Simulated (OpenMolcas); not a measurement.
**singlet SnSiH4OF+: levels of theory compared**

Wanted: a comparison of 6 runs (HF/3-21G, BHLYP/def2-SVP, M06-2X/def2-SVP, M06-L/def2-SVP, SVWN5/def2-SVP, revPBE/def2-SVP) of singlet SnSiH4OF+. 

Program for the calculation: OpenMolcas 26.06.

## 1. The structure to begin with

SnSiH4OF+: 8 atoms, total charge +1, spin state singlet. SMILES of the parent species: `[F][SnH][O][SiH3]`. Geometry: relaxed at PBE0-D4/def2-TZVP. This is one conformer, not always the lowest. That shape belongs to the parent species and isn't relaxed for this state.

Bond lengths: F1–Sn2 1.929 Å, Sn2–O3 1.951 Å, O3–Si4 1.640 Å, Sn2–H5 1.742 Å, Si4–H6 1.486 Å, Si4–H7 1.486 Å, Si4–H8 1.489 Å. Angles: F1–Sn2–O3 102.1°, Sn2–O3–Si4 137.7°, F1–Sn2–H5 106.1°, O3–Sn2–H5 105.6°, O3–Si4–H6 108.6°, O3–Si4–H7 110.5°, O3–Si4–H8 111.0°, H6–Si4–H7 109.2°, H6–Si4–H8 108.8°, H7–Si4–H8 108.7°.

## 2. The energy at HF/3-21G (run 1)

File test.inp:

```
>>> EXPORT MOLCAS_PRINT=2

&GATEWAY
 BasLib = $CurrDir
 Coord
 8
 angstrom
 F       -1.607300       1.731700       1.020300
 Sn      -0.420700       1.874500      -0.493500
 O        0.210000       0.039300      -0.694400
 Si       0.713800      -1.182700       0.276900
 H       -1.435700       2.176300      -1.877100
 H        1.729100      -1.982100      -0.456700
 H       -0.427200      -2.061300       0.643600
 H        1.330300      -0.652900       1.525000
 Basis = 3-21G
 Group = NoSym

&SEWARD

&SCF
 Charge = 1
 Thresholds = 1e-10 1e-07 1e-07 1e-05
 PrOrbitals = 1 2
```

The basis set 3-21G is read from a file made from the Basis Set Exchange's data (not shown).

Launch:

```
export MOLCAS_MEM=1860
pymolcas test.inp > test.log
```

Log:

```text
--- Start Module: gateway ---
[...]
--- Stop Module: gateway /rc=_RC_ALL_IS_WELL_ ---
--- Start Module: seward ---
[...]
      Basis functions           70
--- Stop Module: seward /rc=_RC_ALL_IS_WELL_ ---
[...]
--- Start Module: scf ---
[...]
       Convergence after  21 Iterations
[...]
::    Total SCF energy                              -6459.0848797138
[...]
      Total spin, S                                     0.0000000000
[...]
      Total electronic charge=   84.000000
      Total            charge=    1.000000
[...]
      Dipole Moment (debye):
      Origin of the operator (angstrom)=   -0.3020    1.1913   -0.2317
                   X=  2.4583E+00               Y=  4.4640E+00               Z= -1.9808E+00           Total=  5.4675E+00
      Center of Charge (angstrom)
[...]
--- Stop Module: scf /rc=_RC_ALL_IS_WELL_ ---
[...]
```

Wall time 3.9 s (1 thread of Intel Xeon 6975P-C (Granite Rapids), shared host); peak memory 0.42 GiB.

## 3. The energy at BHLYP/def2-SVP (core potential) (run 2)

File test.input:

```
&gateway
 baslib
 $CurrDir
 coord
 8
 bohr
 F     -3.03735680     3.27243873     1.92808756
 Sn    -0.79500778     3.54229162    -0.93257984
 O      0.39684249     0.07426624    -1.31222582
 Si     1.34888651    -2.23497909     0.52326516
 H     -2.71307980     4.11261097    -3.54720491
 H      3.26752544    -3.74562615    -0.86303792
 H     -0.80729100    -3.89529246     1.21622773
 H      2.51390266    -1.23380219     2.88183234
 basis
 def2-SVP
 group
 NoSym

&seward
 gridinput
 Grid=UltraFine
 End of Grid

&scf
 charge
 1
 ksdft
 HYB_GGA_XC_BHANDHLYP
 thresholds
 1e-10 1e-07 1e-07 1e-05
 prorbitals
 1 1
```

The basis set def2-SVP is read from a file made from the Basis Set Exchange's data (not shown).

Launch:

```
export MOLCAS_MEM=1860
pymolcas test.input > test.log
```

Log:

```text
--- Start Module: gateway ---
[...]
--- Stop Module: gateway /rc=_RC_ALL_IS_WELL_ ---
--- Start Module: seward ---
[...]
      Basis functions           92
--- Stop Module: seward /rc=_RC_ALL_IS_WELL_ ---
[...]
--- Start Module: scf ---
[...]
       Convergence after  23 Iterations
[...]
::    Total KS-DFT energy                            -680.5679316103
[...]
      Total spin, S                                     0.0000000000
[...]
      Total electronic charge=   56.000000
      Total            charge=    1.000000
[...]
      Dipole Moment (debye):
      Origin of the operator (angstrom)=   -0.3020    1.1913   -0.2317
                   X=  1.8073E+00               Y=  3.1720E+00               Z= -2.3690E+00           Total=  4.3520E+00
      Center of Charge (angstrom)
[...]
--- Stop Module: scf /rc=_RC_ALL_IS_WELL_ ---
[...]
```

Wall time 29 s (1 thread of Intel Xeon 6975P-C (Granite Rapids), shared host); peak memory 0.51 GiB.

## 4. The energy at M06-2X/def2-SVP (core potential) (run 3)

File run.inp:

```
* FH4OSiSn Kohn-Sham DFT

&GATEWAY
  BASLIB=$CurrDir
  BASISSET
  F.def2-SVP....
  F1 -1.607300 1.731700 1.020300 angstrom
  End of Basis
  BASISSET
  Sn.def2-SVP....
  Sn2 -0.420700 1.874500 -0.493500 angstrom
  End of Basis
  BASISSET
  O.def2-SVP....
  O3 0.210000 0.039300 -0.694400 angstrom
  End of Basis
  BASISSET
  Si.def2-SVP....
  Si4 0.713800 -1.182700 0.276900 angstrom
  End of Basis
  BASISSET
  H.def2-SVP....
  H5 -1.435700 2.176300 -1.877100 angstrom
  H6 1.729100 -1.982100 -0.456700 angstrom
  H7 -0.427200 -2.061300 0.643600 angstrom
  H8 1.330300 -0.652900 1.525000 angstrom
  End of Basis

&SEWARD
  GRIDINPUT
  Grid=UltraFine
  End of Grid

&SCF
  CHARGE=1
  KSDFT=M062X
  THRESHOLDS=1e-10 1e-07 1e-07 1e-05
  PRORBITALS=1 2
```

The basis set def2-SVP is read from a file made from the Basis Set Exchange's data (not shown).

Launch:

```
export MOLCAS_MEM=1860
pymolcas run.inp > run.log
```

Log:

```text
--- Start Module: gateway ---
[...]
--- Stop Module: gateway /rc=_RC_ALL_IS_WELL_ ---
--- Start Module: seward ---
[...]
      Basis functions           92
--- Stop Module: seward /rc=_RC_ALL_IS_WELL_ ---
[...]
--- Start Module: scf ---
[...]
       Convergence after  24 Iterations
[...]
::    Total KS-DFT energy                            -680.5696106437
[...]
      Total spin, S                                     0.0000000000
[...]
      Total electronic charge=   56.000000
      Total            charge=    1.000000
[...]
      Dipole Moment (debye):
      Origin of the operator (angstrom)=   -0.3020    1.1913   -0.2317
                   X=  1.8093E+00               Y=  3.1860E+00               Z= -2.3265E+00           Total=  4.3401E+00
      Center of Charge (angstrom)
[...]
--- Stop Module: scf /rc=_RC_ALL_IS_WELL_ ---
[...]
```

Wall time 39 s (1 thread of Intel Xeon 6975P-C (Granite Rapids), shared host); peak memory 0.51 GiB.

Runs 4 to 5 aren't shown in full; the table further down has their settings and results.

## 5. The energy at revPBE/def2-SVP (core potential) (run 6)

File mol.inp:

```
>>> EXPORT MOLCAS_PRINT=2
&GATEWAY
BASLIB = $CurrDir
COORD
8
bohr
F     -3.03735680     3.27243873     1.92808756
Sn    -0.79500778     3.54229162    -0.93257984
O      0.39684249     0.07426624    -1.31222582
Si     1.34888651    -2.23497909     0.52326516
H     -2.71307980     4.11261097    -3.54720491
H      3.26752544    -3.74562615    -0.86303792
H     -0.80729100    -3.89529246     1.21622773
H      2.51390266    -1.23380219     2.88183234
BASIS = def2-SVP
GROUP = NoSym
&SEWARD
GRIDINPUT
Grid=UltraFine
End of Grid
&SCF
CHARGE = 1
KSDFT = revPBE
THRESHOLDS = 1e-10 1e-07 1e-07 1e-05
PRORBITALS = 0
```

The basis set def2-SVP is read from a file made from the Basis Set Exchange's data (not shown).

Launch:

```
export MOLCAS_MEM=1860
pymolcas mol.inp > mol.log
```

Log:

```text
--- Start Module: gateway ---
[...]
--- Stop Module: gateway /rc=_RC_ALL_IS_WELL_ ---
--- Start Module: seward ---
[...]
      Basis functions           92
--- Stop Module: seward /rc=_RC_ALL_IS_WELL_ ---
[...]
--- Start Module: scf ---
[...]
       Convergence after  33 Iterations
[...]
::    Total KS-DFT energy                            -680.6620190604
[...]
      Total spin, S                                     0.0000000000
[...]
      Total electronic charge=   56.000000
      Total            charge=    1.000000
[...]
      Dipole Moment (debye):
      Origin of the operator (angstrom)=   -0.3020    1.1913   -0.2317
                   X=  1.7346E+00               Y=  1.1195E+00               Z= -1.5383E+00           Total=  2.5746E+00
      Center of Charge (angstrom)
[...]
--- Stop Module: scf /rc=_RC_ALL_IS_WELL_ ---
[...]
```

Wall time 42 s (1 thread of Intel Xeon 6975P-C (Granite Rapids), shared host); peak memory 0.51 GiB.

## 6. Overview of the runs

```
run                             level  integration grid   energy (Eh)  HOMO energy (eV)  LUMO energy (eV)  HOMO–LUMO gap (eV)  wall time
  1                          HF/3-21G                 –  -6459.084880            -16.28             -8.31                7.97      3.9 s
  2   BHLYP/def2-SVP (core potential)         UltraFine   -680.567932            -14.51            -10.74                3.77       29 s
  3  M06-2X/def2-SVP (core potential)         UltraFine   -680.569611            -14.45            -10.61                3.85       39 s
  4   M06-L/def2-SVP (core potential)         UltraFine   -680.878478            -12.44            -11.69                0.74       47 s
  5   SVWN5/def2-SVP (core potential)         UltraFine   -678.042464            -12.28            -11.78                0.50       25 s
  6  revPBE/def2-SVP (core potential)         UltraFine   -680.662019            -12.18            -11.60                0.58       42 s
```

## 7. Outcome

| quantity | value |
| --- | --- |
| run 6: total energy | -680.66202 Eh |
| run 6: HOMO energy | -12.18 eV |
| run 6: LUMO energy | -11.60 eV |
| run 6: HOMO–LUMO gap | 0.58 eV |

The HOMO–LUMO gap runs from 0.50 eV (SVWN5/def2-SVP) to 7.97 eV (HF/3-21G). The two ends differ in method and basis and core potential. Totals of different functionals can't be ranked against each other. Some runs of one species differ in core potentials or relativity; totals across that change don't compare. In run 1 relativity is left out where basis or elements ask for it. All runs together took 3.1 min, the longest 47 s.
